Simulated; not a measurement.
# CuSbRh2: a trial structure relaxed

Where does CuSbRh2 go from the start given, MAX phase (211) type (P6_3/mmc, No. 194)?

Computed with an electronic-structure code (DFT PBE, scalar-relativistic, plane waves, PAW, unless a step's input says otherwise).

**1. Starting point**

It takes space group P6_3/mmc (No. 194, hexagonal). Conventional cell: a = 3.082 Å, b = 3.082 Å, c = 13.794 Å, α = 90.00°, β = 90.00°, γ = 120.00°. Around Cu (site symmetry -3m) lie 6 Rh at 2.14 Å. Sb (site symmetry -6m2) is surrounded by 6 Rh at 2.88 Å and 6 Sb at 3.08 Å. Rh (site symmetry 3m) has 3 Cu at 2.14 Å in its first shell of neighbours.

As a file:

```
Cu Sb Rh
1.0
     3.08206    0.00000    0.00000
    -1.54103    2.66914    0.00000
     0.00000    0.00000   13.79383
Cu Sb Rh
2 2 4
Direct
  0.00000 0.00000 0.50000
  0.00000 0.00000 0.00000
  0.33333 0.66667 0.75000
  0.66667 0.33333 0.25000
  0.33333 0.66667 0.41400
  0.66667 0.33333 0.91400
  0.66667 0.33333 0.58600
  0.33333 0.66667 0.08600
```

**2. Probe: one point at the start**

Contents of input.yaml:

```yaml
crystal:
  lattice:
    - [3.0820585232, 0.0, 0.0]
    - [-1.5410292616, 2.669140977, 0.0]
    - [0.0, 0.0, 13.7938283557]
  atoms:
    - { symbol: Cu, position: [0.0, 0.0, 0.5] }
    - { symbol: Cu, position: [0.0, 0.0, 0.0] }
    - { symbol: Sb, position: [0.3333333333, 0.6666666667, 0.75] }
    - { symbol: Sb, position: [0.6666666667, 0.3333333333, 0.25] }
    - { symbol: Rh, position: [0.3333333333, 0.6666666667, 0.414] }
    - { symbol: Rh, position: [0.6666666667, 0.3333333333, 0.914] }
    - { symbol: Rh, position: [0.6666666667, 0.3333333333, 0.586] }
    - { symbol: Rh, position: [0.3333333333, 0.6666666667, 0.086] }
basis:
  ecutwfc: 420
kpoints:
  mp_grid: { grid: [6, 6, 2] }
hamiltonian:
  xc: pbe
scf:
  occupations: { method: gaussian, width: 0.1 }
  lower_state_search: "off"
output:
  forces: true
  stress: true
  eigenvalues: true
```

Launch:

```sh
$ dft run input.yaml --threads 1 --pin off --max-ram 2560MiB --backend cpu --events-out ev --progress --plain --runs-dir out
```

The program printed, shortened:

```text
Warning: RAYON_NUM_THREADS=1 ignored (pool sized by the plan → 1); use --threads N
[...]
Pseudopotentials: kind: paw
Pseudopotential: Cu, paw, valence charge 19, recommended cutoff 420 eV (normal), Cu.paw
Pseudopotential: Sb, paw, valence charge 15, recommended cutoff 420 eV (normal), Sb.paw
Pseudopotential: Rh, paw, valence charge 17, recommended cutoff 420 eV (normal), Rh.paw
Functional definition: PBE
[...]
Crystal: 8 atoms, lattice volume = 113.474 Å³
Basis set: ecut = 420 eV, 2207 PW (Γ), exchange–correlation on 48×48×192 points (8 copies of the dense FFT grid, shifted against one another)
Bands: 82, of which v1, the nominal top of the filled ones, is band 68 counted from 1 (67 counted from 0)
[...]
Entropy (-TS):   -0.032820 eV (-4.103 meV/atom)
Fermi energy:    20.514623 eV
[...]
--- Forces (eV/Å), atoms counted from 1 ---
  atom   1  Cu     0.00000000     0.00000000     0.00000000
  atom   2  Cu     0.00000000     0.00000000     0.00000000
  atom   3  Sb    -0.00000000     0.00000000     0.00000000
  atom   4  Sb     0.00000000    -0.00000000     0.00000000
  atom   5  Rh    -0.00000000     0.00000000    -8.14748967
  atom   6  Rh     0.00000000    -0.00000000    -8.14748967
  atom   7  Rh    -0.00000000    -0.00000000     8.14748967
  atom   8  Rh    -0.00000000     0.00000000     8.14748967
[...]
--- Stress (GPa, compression-positive) ---
       62.553109       0.000000       0.000000
        0.000000      62.553109       0.000000
        0.000000       0.000000      50.741785
  P = ⅓ Tr σ = 58.6160 GPa (586.160 kbar)
--- Band table (eV; the first three rows and the last of 14) ---
[...]
```

It took 14 s on 1 thread of Arm Neoverse N1, shared host; peak memory 0.45 GiB.

From the probe: pressure 58.6 GPa, largest force 8.15 eV/Å, gap on this mesh none (metal). With stress or forces this large, a rough relaxation on a coarse mesh goes ahead of the careful one.

(Part 1 of 4 ends here.)
